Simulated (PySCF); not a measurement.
# C5H8Si: core binding energies at several levels of theory, part 3 of 4

PySCF 2.14.0. Atoms count from 0. Earlier steps stand in the parts before.

**6. Core-electron binding energies: HF, X2C**

Job settings and geometry (Å):

```
{"job": {"kind": "xps", "xc": "HF"}, "charge": 0, "multiplicity": 1}
C      3.863635    -0.380165    -0.688314
C      2.674240    -0.144208    -0.756615
C      1.280064     0.124902    -0.858698
C      0.457787     0.329942     0.190535
Si    -1.372073     0.671444     0.004087
C     -2.399704    -0.592615     0.940131
H      4.916394    -0.585023    -0.625306
H      0.880607     0.159943    -1.881298
H      0.901642     0.283461     1.193559
H     -1.689034     0.638802    -1.458498
H     -1.681461     2.041914     0.524349
H     -2.195403    -1.610130     0.573480
H     -2.169280    -0.563658     2.016470
H     -3.474879    -0.389880     0.818150
```

Method: delta-SCF UKS HF, pcX-2 on the ionised atom, pcseg-1 elsewhere, spin-free X2C.

The log of the run:

```text
ground state, core basis on atom 0 (C), 159 functions
  cycle   1  E = -483.35342904  |g| = 4.16e-01
  cycle   2  E = -483.42007137  |g| = 1.38e-01
  cycle   3  E = -483.42581640  |g| = 7.83e-02
  cycle   4  E = -483.42755831  |g| = 1.79e-02
  cycle   5  E = -483.42764990  |g| = 3.67e-03
  cycle   6  E = -483.42765735  |g| = 1.09e-03
  cycle   7  E = -483.42765854  |g| = 4.40e-04
  E(ground) = -483.42765854 Eh
hole in C 1s of atom 0
  cycle   1  E = -472.18431551  |g| = 1.49e+00
  cycle   2  E = -472.42795515  |g| = 9.71e-01
  cycle   3  E = -472.74752448  |g| = 1.91e-01
  cycle   4  E = -472.76435713  |g| = 5.49e-02
  cycle   5  E = -472.76681334  |g| = 2.84e-02
  cycle   6  E = -472.76862988  |g| = 2.38e-02
  cycle   7  E = -472.77083057  |g| = 2.07e-02
  cycle   8  E = -472.77439082  |g| = 1.57e-02
  cycle   9  E = -472.77683024  |g| = 8.50e-03
  cycle  10  E = -472.77701191  |g| = 7.73e-03
  cycle  11  E = -472.77738180  |g| = 6.35e-03
  cycle  12  E = -472.77792280  |g| = 4.52e-03
  cycle  13  E = -472.77824097  |g| = 2.36e-03
  cycle  14  E = -472.77824584  |g| = 1.41e-03
  cycle  15  E = -472.77826003  |g| = 7.19e-04
  cycle  16  E = -472.77826121  |g| = 4.74e-04
  E(ion) = -472.77826121 Eh   <S^2> = 1.3041   hole on atom = 1.000   binding energy = 289.785 eV
ground state, core basis on atom 1 (C), 159 functions
  cycle   1  E = -483.42909372  |g| = 2.74e-02
  cycle   2  E = -483.42916912  |g| = 9.61e-03
  cycle   3  E = -483.42918566  |g| = 5.81e-03
  cycle   4  E = -483.42919375  |g| = 4.06e-04
  E(ground) = -483.42919375 Eh
hole in C 1s of atom 1
  cycle   1  E = -472.18045394  |g| = 1.50e+00
  cycle   2  E = -472.39035553  |g| = 9.91e-01
  cycle   3  E = -472.71804790  |g| = 2.30e-01
  cycle   4  E = -472.74073959  |g| = 5.75e-02
  cycle   5  E = -472.74334649  |g| = 2.88e-02
  cycle   6  E = -472.74542406  |g| = 2.71e-02
  cycle   7  E = -472.74862142  |g| = 2.60e-02
  cycle   8  E = -472.75346785  |g| = 2.41e-02
  cycle   9  E = -472.76065608  |g| = 1.64e-02
  cycle  10  E = -472.76058089  |g| = 1.91e-02
  cycle  11  E = -472.76225570  |g| = 1.51e-02
  cycle  12  E = -472.76446879  |g| = 5.85e-03
  cycle  13  E = -472.76441362  |g| = 4.20e-03
  cycle  14  E = -472.76450576  |g| = 2.47e-03
  cycle  15  E = -472.76454146  |g| = 9.16e-04
  cycle  16  E = -472.76454281  |g| = 8.71e-04
  cycle  17  E = -472.76454647  |g| = 3.08e-04
  E(ion) = -472.76454647 Eh   <S^2> = 1.5846   hole on atom = 1.000   binding energy = 290.200 eV
ground state, core basis on atom 2 (C), 159 functions
  cycle   1  E = -483.42594013  |g| = 2.77e-02
  cycle   2  E = -483.42603145  |g| = 5.12e-03
  cycle   3  E = -483.42603929  |g| = 2.34e-03
  cycle   4  E = -483.42604074  |g| = 4.55e-04
  E(ground) = -483.42604074 Eh
hole in C 1s of atom 2
  cycle   1  E = -472.14936158  |g| = 1.50e+00
  cycle   2  E = -472.42967232  |g| = 9.11e-01
  cycle   3  E = -472.71307225  |g| = 1.69e-01
  cycle   4  E = -472.72628616  |g| = 6.33e-02
  cycle   5  E = -472.72883381  |g| = 2.52e-02
  cycle   6  E = -472.73015620  |g| = 1.78e-02
  cycle   7  E = -472.73131243  |g| = 1.42e-02
  cycle   8  E = -472.73250877  |g| = 1.26e-02
  cycle   9  E = -472.73364780  |g| = 1.05e-02
  cycle  10  E = -472.73500032  |g| = 8.81e-03
  cycle  11  E = -472.73557312  |g| = 7.55e-03
  cycle  12  E = -472.73623511  |g| = 6.17e-03
  cycle  13  E = -472.73671351  |g| = 4.49e-03
  cycle  14  E = -472.73697321  |g| = 3.09e-03
  cycle  15  E = -472.73694532  |g| = 2.76e-03
  cycle  16  E = -472.73703448  |g| = 1.33e-03
  cycle  17  E = -472.73704507  |g| = 9.30e-04
  cycle  18  E = -472.73704877  |g| = 4.69e-04
  E(ion) = -472.73704877 Eh   <S^2> = 1.2500   hole on atom = 1.000   binding energy = 290.862 eV
ground state, core basis on atom 3 (C), 159 functions
  cycle   1  E = -483.42624969  |g| = 2.81e-02
  cycle   2  E = -483.42634354  |g| = 8.00e-03
  cycle   3  E = -483.42635569  |g| = 4.74e-03
  cycle   4  E = -483.42636127  |g| = 6.25e-04
  cycle   5  E = -483.42636141  |g| = 2.82e-04
  E(ground) = -483.42636141 Eh
hole in C 1s of atom 3
  cycle   1  E = -472.18420954  |g| = 1.50e+00
  cycle   2  E = -472.44909369  |g| = 9.55e-01
  cycle   3  E = -472.76930666  |g| = 1.34e-01
  cycle   4  E = -472.77919594  |g| = 3.50e-02
  cycle   5  E = -472.78065212  |g| = 2.25e-02
  cycle   6  E = -472.78184398  |g| = 1.68e-02
  cycle   7  E = -472.78268932  |g| = 1.29e-02
  cycle   8  E = -472.78364702  |g| = 1.08e-02
  cycle   9  E = -472.78474493  |g| = 8.28e-03
  cycle  10  E = -472.78549234  |g| = 6.89e-03
  cycle  11  E = -472.78593684  |g| = 5.99e-03
  cycle  12  E = -472.78637311  |g| = 4.83e-03
  cycle  13  E = -472.78670009  |g| = 3.34e-03
  cycle  14  E = -472.78681812  |g| = 2.39e-03
  cycle  15  E = -472.78687954  |g| = 1.59e-03
  cycle  16  E = -472.78689722  |g| = 9.52e-04
  cycle  17  E = -472.78690351  |g| = 5.56e-04
  cycle  18  E = -472.78690471  |g| = 3.91e-04
  E(ion) = -472.78690471 Eh   <S^2> = 1.1785   hole on atom = 1.000   binding energy = 289.514 eV
ground state, core basis on atom 4 (Si), 170 functions
  cycle   1  E = -483.49295910  |g| = 7.33e-02
  cycle   2  E = -483.49318392  |g| = 8.37e-03
  cycle   3  E = -483.49319871  |g| = 3.39e-03
  cycle   4  E = -483.49320196  |g| = 8.99e-04
  cycle   5  E = -483.49320235  |g| = 2.71e-04
  E(ground) = -483.49320235 Eh
hole in Si 1s of atom 4
  cycle   1  E = -414.55597389  |g| = 4.32e+00
  cycle   2  E = -415.49999700  |g| = 1.01e+00
  cycle   3  E = -415.60850206  |g| = 9.81e-02
  cycle   4  E = -415.61201143  |g| = 3.14e-02
  cycle   5  E = -415.61253093  |g| = 9.11e-03
  cycle   6  E = -415.61261415  |g| = 4.94e-03
  cycle   7  E = -415.61264715  |g| = 2.39e-03
  cycle   8  E = -415.61265918  |g| = 1.32e-03
  cycle   9  E = -415.61266437  |g| = 7.72e-04
  cycle  10  E = -415.61266701  |g| = 6.10e-04
  cycle  11  E = -415.61266863  |g| = 5.94e-04
  cycle  12  E = -415.61266928  |g| = 5.99e-04
  cycle  13  E = -415.61266415  |g| = 5.44e-04
  cycle  14  E = -415.61265665  |g| = 4.58e-04
  E(ion) = -415.61265665 Eh   <S^2> = 0.7547   hole on atom = 1.000   binding energy = 1847.124 eV
hole in Si 2p of atom 4
  cycle   1  E = -479.26779371  |g| = 1.21e+00
  cycle   2  E = -479.55497490  |g| = 4.13e-01
  cycle   3  E = -479.59268732  |g| = 4.17e-02
  cycle   4  E = -479.59377556  |g| = 2.22e-02
  cycle   5  E = -479.59411064  |g| = 7.99e-03
  cycle   6  E = -479.59421322  |g| = 4.90e-03
  cycle   7  E = -479.59425455  |g| = 2.38e-03
  cycle   8  E = -479.59426679  |g| = 1.22e-03
  cycle   9  E = -479.59427096  |g| = 6.80e-04
  cycle  10  E = -479.59427285  |g| = 5.71e-04
  cycle  11  E = -479.59427413  |g| = 5.64e-04
  cycle  12  E = -479.59427445  |g| = 5.66e-04
  cycle  13  E = -479.59427115  |g| = 5.35e-04
  cycle  14  E = -479.59426455  |g| = 4.66e-04
  E(ion) = -479.59426455 Eh   <S^2> = 0.7598   hole on atom = 1.002   binding energy = 106.096 eV
  2p3/2 = 105.904 eV   2p1/2 = 106.499 eV
ground state, core basis on atom 5 (C), 159 functions
  cycle   1  E = -483.42327446  |g| = 2.49e-02
  cycle   2  E = -483.42334964  |g| = 3.42e-03
  cycle   3  E = -483.42335409  |g| = 1.15e-03
  cycle   4  E = -483.42335459  |g| = 3.90e-04
  E(ground) = -483.42335459 Eh
hole in C 1s of atom 5
  cycle   1  E = -472.20424241  |g| = 1.49e+00
  cycle   2  E = -472.57249132  |g| = 7.55e-01
  cycle   3  E = -472.76020439  |g| = 9.66e-02
  cycle   4  E = -472.76433535  |g| = 2.09e-02
  cycle   5  E = -472.76495265  |g| = 1.38e-02
  cycle   6  E = -472.76524951  |g| = 8.20e-03
  cycle   7  E = -472.76537772  |g| = 2.70e-03
  cycle   8  E = -472.76539266  |g| = 1.17e-03
  cycle   9  E = -472.76539540  |g| = 5.62e-04
  cycle  10  E = -472.76539644  |g| = 4.63e-04
  E(ion) = -472.76539644 Eh   <S^2> = 0.7840   hole on atom = 1.000   binding energy = 290.018 eV
```

Wall time 43 s (1 thread of Arm Neoverse V1, shared host); peak memory 0.71 GiB.

Binding energies by hole, beside the orbital energy of the ground state; the difference holds orbital relaxation and, for a density functional, its self-interaction error:

| hole | stands for | environment | ΔSCF (eV; 2p as the shell's mean) | −ε (eV) | ⟨S²⟩ |
| --- | --- | --- | --- | --- | --- |
| C1s on C0 | C0 | terminal alkyne carbon | 289.78 (doubtful) | 305.9 | 1.304 |
| C1s on C1 | C1 | alkyne carbon | 290.20 (doubtful) | 306.1 | 1.585 |
| C1s on C2 | C2 | alkene CH | 290.86 (doubtful) | 306.9 | 1.250 |
| C1s on C3 | C3 | alkene CH | 289.51 (doubtful) | 305.9 | 1.179 |
| Si1s on Si4 | Si4 | silicon bonded to 2 C, 2 H | 1847.12 | 1875.9 | 0.755 |
| Si2p on Si4 | Si4 | silicon bonded to 2 C, 2 H | 106.10 | 115.0 | 0.760 |
| C1s on C5 | C5 | methyl carbon bonded to Si | 290.02 | 305.3 | 0.784 |

Doubtful: the ion did not converge, its hole moved, or its ⟨S²⟩ is well above 0.75.

With the spin-orbit splitting: Si4 2p3/2 105.90, 2p1/2 106.50 eV. The table gives each 2p level as the mean over the whole 2p shell (two parts 2p3/2, one part 2p1/2), which differs a little from the single hole in the log.

**7. Core holes by ΔSCF: SCAN, X2C**

Settings changed since step 6:

```diff
@@ -1,2 +1,2 @@
-{"job": {"kind": "xps", "xc": "HF"}, "charge": 0, "multiplicity": 1}
+{"job": {"kind": "xps", "basis": "pcX-1"}, "charge": 0, "multiplicity": 1}
 C      3.863635    -0.380165    -0.688314
```

Level: delta-SCF UKS SCAN, pcX-1 on the ionised atom, pcseg-1 elsewhere, spin-free X2C.

The log of the run:

```text
ground state, core basis on atom 0 (C), 138 functions
  cycle   1  E = -485.13684193  |g| = 5.37e-01
  cycle   2  E = -485.09841852  |g| = 6.32e-01
  cycle   3  E = -485.20912384  |g| = 1.50e-01
  cycle   4  E = -485.21480607  |g| = 6.87e-02
  cycle   5  E = -485.21602577  |g| = 2.47e-02
  cycle   6  E = -485.21616525  |g| = 1.14e-02
  cycle   7  E = -485.21619923  |g| = 2.62e-03
  cycle   8  E = -485.21619943  |g| = 7.07e-04
  cycle   9  E = -485.21620012  |g| = 1.55e-04
  E(ground) = -485.25754244 Eh
hole in C 1s of atom 0
  cycle   1  E = -473.96842959  |g| = 1.50e+00
  cycle   2  E = -470.20020312  |g| = 2.47e+00
  cycle   3  E = -474.02054160  |g| = 8.56e-01
  cycle   4  E = -474.31595156  |g| = 6.96e-01
  cycle   5  E = -474.52707409  |g| = 2.30e-01
  cycle   6  E = -474.55182264  |g| = 6.06e-02
  cycle   7  E = -474.55434010  |g| = 1.71e-02
  cycle   8  E = -474.55464886  |g| = 1.08e-02
  cycle   9  E = -474.55478570  |g| = 7.83e-03
  cycle  10  E = -474.55488963  |g| = 6.11e-03
  cycle  11  E = -474.55495703  |g| = 2.11e-03
  cycle  12  E = -474.55496566  |g| = 1.39e-03
  cycle  13  E = -474.55496740  |g| = 8.24e-04
  cycle  14  E = -474.55496957  |g| = 3.35e-04
  E(ion) = -474.59519000 Eh   <S^2> = 0.8367   hole on atom = 1.000   binding energy = 290.137 eV
ground state, core basis on atom 1 (C), 138 functions
  cycle   1  E = -485.21430845  |g| = 6.37e-02
  cycle   2  E = -485.20676754  |g| = 1.77e-01
  cycle   3  E = -485.21526565  |g| = 1.07e-02
  cycle   4  E = -485.21529430  |g| = 4.96e-03
  cycle   5  E = -485.21530458  |g| = 1.06e-03
  cycle   6  E = -485.21530134  |g| = 6.52e-04
  cycle   7  E = -485.21530215  |g| = 1.07e-04
  E(ground) = -485.25680900 Eh
hole in C 1s of atom 1
  cycle   1  E = -473.96064176  |g| = 1.51e+00
  cycle   2  E = -468.02593446  |g| = 2.82e+00
  cycle   3  E = -473.57415413  |g| = 1.04e+00
  cycle   4  E = -474.30909148  |g| = 6.56e-01
  cycle   5  E = -474.46273384  |g| = 3.48e-01
  cycle   6  E = -474.51974667  |g| = 1.33e-01
  cycle   7  E = -474.53088305  |g| = 2.85e-02
  cycle   8  E = -474.53145388  |g| = 2.05e-02
  cycle   9  E = -474.53183145  |g| = 1.09e-02
  cycle  10  E = -474.53208557  |g| = 7.83e-03
  cycle  11  E = -474.53242855  |g| = 5.08e-03
  cycle  12  E = -474.53257725  |g| = 3.78e-03
  cycle  13  E = -474.53264285  |g| = 2.49e-03
  cycle  14  E = -474.53268239  |g| = 1.57e-03
  cycle  15  E = -474.53268749  |g| = 1.01e-03
  cycle  16  E = -474.53269291  |g| = 4.91e-04
  E(ion) = -474.57236576 Eh   <S^2> = 0.9107   hole on atom = 1.000   binding energy = 290.739 eV
ground state, core basis on atom 2 (C), 138 functions
  cycle   1  E = -485.21456077  |g| = 4.70e-02
  cycle   2  E = -485.21269356  |g| = 9.43e-02
  cycle   3  E = -485.21490446  |g| = 2.40e-02
  cycle   4  E = -485.21506947  |g| = 5.76e-03
  cycle   5  E = -485.21507402  |g| = 3.65e-03
  cycle   6  E = -485.21507826  |g| = 4.40e-04
  E(ground) = -485.25595609 Eh
hole in C 1s of atom 2
  cycle   1  E = -473.93321989  |g| = 1.51e+00
  cycle   2  E = -472.16398199  |g| = 2.22e+00
  cycle   3  E = -474.15116386  |g| = 7.78e-01
  cycle   4  E = -474.27173128  |g| = 6.02e-01
  cycle   5  E = -474.47510133  |g| = 2.40e-01
  cycle   6  E = -474.51248376  |g| = 6.00e-02
  cycle   7  E = -474.51435862  |g| = 2.22e-02
  cycle   8  E = -474.51469608  |g| = 1.35e-02
  cycle   9  E = -474.51486773  |g| = 7.34e-03
  cycle  10  E = -474.51500512  |g| = 5.90e-03
  cycle  11  E = -474.51516907  |g| = 4.52e-03
  cycle  12  E = -474.51531180  |g| = 3.32e-03
  cycle  13  E = -474.51535421  |g| = 1.65e-03
  cycle  14  E = -474.51536007  |g| = 8.09e-04
  cycle  15  E = -474.51536288  |g| = 4.93e-04
  E(ion) = -474.55477739 Eh   <S^2> = 0.8607   hole on atom = 1.000   binding energy = 291.194 eV
ground state, core basis on atom 3 (C), 138 functions
  cycle   1  E = -485.21304527  |g| = 5.60e-02
  cycle   2  E = -485.20975473  |g| = 1.22e-01
  cycle   3  E = -485.21377707  |g| = 9.71e-03
  cycle   4  E = -485.21380402  |g| = 4.83e-03
  cycle   5  E = -485.21380800  |g| = 2.97e-03
  cycle   6  E = -485.21381168  |g| = 8.80e-04
  cycle   7  E = -485.21380985  |g| = 1.53e-04
  E(ground) = -485.25479630 Eh
hole in C 1s of atom 3
  cycle   1  E = -473.96378590  |g| = 1.51e+00
  cycle   2  E = -472.43658235  |g| = 2.15e+00
  cycle   3  E = -474.25446039  |g| = 7.15e-01
  cycle   4  E = -474.35081546  |g| = 5.70e-01
  cycle   5  E = -474.53067858  |g| = 2.38e-01
  cycle   6  E = -474.56018302  |g| = 4.53e-02
  cycle   7  E = -474.56169155  |g| = 1.11e-02
  cycle   8  E = -474.56183960  |g| = 7.50e-03
  cycle   9  E = -474.56191416  |g| = 4.89e-03
  cycle  10  E = -474.56199332  |g| = 3.78e-03
  cycle  11  E = -474.56205782  |g| = 2.09e-03
  cycle  12  E = -474.56207242  |g| = 1.17e-03
  cycle  13  E = -474.56207535  |g| = 6.57e-04
  cycle  14  E = -474.56207612  |g| = 3.61e-04
  E(ion) = -474.60190148 Eh   <S^2> = 0.8318   hole on atom = 1.000   binding energy = 289.880 eV
ground state, core basis on atom 4 (Si), 150 functions
  cycle   1  E = -485.31097333  |g| = 1.84e-01
  cycle   2  E = -485.30901035  |g| = 9.37e-02
  cycle   3  E = -485.30508971  |g| = 1.44e-01
  cycle   4  E = -485.31143485  |g| = 2.07e-02
  cycle   5  E = -485.31151215  |g| = 1.23e-02
  cycle   6  E = -485.31155089  |g| = 1.84e-03
  cycle   7  E = -485.31155248  |g| = 2.43e-04
  E(ground) = -485.31023616 Eh
hole in Si 1s of atom 4
  cycle   1  E = -416.39028008  |g| = 4.35e+00
  cycle   2  E = -415.23282387  |g| = 2.56e+00
  cycle   3  E = -407.84174325  |g| = 2.96e+00
  cycle   4  E = -417.33109639  |g| = 4.43e-01
  cycle   5  E = -417.32736176  |g| = 4.70e-01
  cycle   6  E = -417.41684503  |g| = 2.57e-01
  cycle   7  E = -417.45228831  |g| = 4.57e-02
  cycle   8  E = -417.45326046  |g| = 2.01e-02
  cycle   9  E = -417.45347819  |g| = 8.09e-03
  cycle  10  E = -417.45350888  |g| = 3.38e-03
  cycle  11  E = -417.45351531  |g| = 6.23e-04
  cycle  12  E = -417.45351591  |g| = 3.56e-04
  E(ion) = -417.46082809 Eh   <S^2> = 0.7523   hole on atom = 1.000   binding energy = 1846.276 eV
hole in Si 2p of atom 4
  cycle   1  E = -481.04612456  |g| = 1.23e+00
  cycle   2  E = -480.44496982  |g| = 1.37e+00
  cycle   3  E = -481.11755549  |g| = 5.94e-01
  cycle   4  E = -481.31392675  |g| = 3.22e-01
  cycle   5  E = -481.35906568  |g| = 1.66e-01
  cycle   6  E = -481.37068125  |g| = 8.81e-02
  cycle   7  E = -481.37478219  |g| = 1.72e-02
  cycle   8  E = -481.37494986  |g| = 3.45e-03
  cycle   9  E = -481.37495677  |g| = 1.34e-03
  cycle  10  E = -481.37495694  |g| = 6.47e-04
  cycle  11  E = -481.37495801  |g| = 2.47e-04
  E(ion) = -481.38586759 Eh   <S^2> = 0.7519   hole on atom = 1.002   binding energy = 106.788 eV
  2p3/2 = 106.569 eV   2p1/2 = 107.189 eV
ground state, core basis on atom 5 (C), 138 functions
  cycle   1  E = -485.21226289  |g| = 4.65e-02
  cycle   2  E = -485.21200007  |g| = 5.35e-02
  cycle   3  E = -485.21276680  |g| = 1.44e-02
  cycle   4  E = -485.21280905  |g| = 8.15e-03
  cycle   5  E = -485.21282800  |g| = 2.99e-03
  cycle   6  E = -485.21283131  |g| = 1.20e-03
  cycle   7  E = -485.21282854  |g| = 1.58e-04
  E(ground) = -485.25392320 Eh
hole in C 1s of atom 5
  cycle   1  E = -473.98082788  |g| = 1.50e+00
  cycle   2  E = -472.02456220  |g| = 2.14e+00
  cycle   3  E = -474.28582309  |g| = 6.01e-01
  cycle   4  E = -474.36732012  |g| = 5.18e-01
  cycle   5  E = -474.51307238  |g| = 2.41e-01
  cycle   6  E = -474.53897849  |g| = 1.40e-01
  cycle   7  E = -474.54823735  |g| = 5.01e-02
  cycle   8  E = -474.54954599  |g| = 8.88e-03
  cycle   9  E = -474.54960238  |g| = 2.87e-03
  cycle  10  E = -474.54960809  |g| = 1.96e-03
  cycle  11  E = -474.54961109  |g| = 7.13e-04
  cycle  12  E = -474.54961218  |g| = 4.11e-04
  E(ion) = -474.58953500 Eh   <S^2> = 0.7670   hole on atom = 1.000   binding energy = 290.193 eV
```

Wall time 42 s (1 thread of Arm Neoverse V1, shared host); peak memory 0.54 GiB.

Binding energies by hole, beside the orbital energy of the ground state; the difference holds orbital relaxation and, for a density functional, its self-interaction error:

| hole | stands for | environment | ΔSCF (eV; 2p as the shell's mean) | −ε (eV) | ⟨S²⟩ |
| --- | --- | --- | --- | --- | --- |
| C1s on C0 | C0 | terminal alkyne carbon | 290.14 | 273.7 | 0.837 |
| C1s on C1 | C1 | alkyne carbon | 290.74 (doubtful) | 273.9 | 0.911 |
| C1s on C2 | C2 | alkene CH | 291.19 (doubtful) | 274.6 | 0.861 |
| C1s on C3 | C3 | alkene CH | 289.88 | 273.8 | 0.832 |
| Si1s on Si4 | Si4 | silicon bonded to 2 C, 2 H | 1846.28 | 1793.3 | 0.752 |
| Si2p on Si4 | Si4 | silicon bonded to 2 C, 2 H | 106.78 | 96.1 | 0.752 |
| C1s on C5 | C5 | methyl carbon bonded to Si | 290.19 | 273.3 | 0.767 |

Doubtful: the ion did not converge, its hole moved, or its ⟨S²⟩ is well above 0.75. Rows just under that mark are hardly safer.

With the spin-orbit splitting: Si4 2p3/2 106.57, 2p1/2 107.19 eV. The table gives each 2p level as the mean over the whole 2p shell (two parts 2p3/2, one part 2p1/2), which differs a little from the single hole in the log.

(Continued in part 4 of 4.)
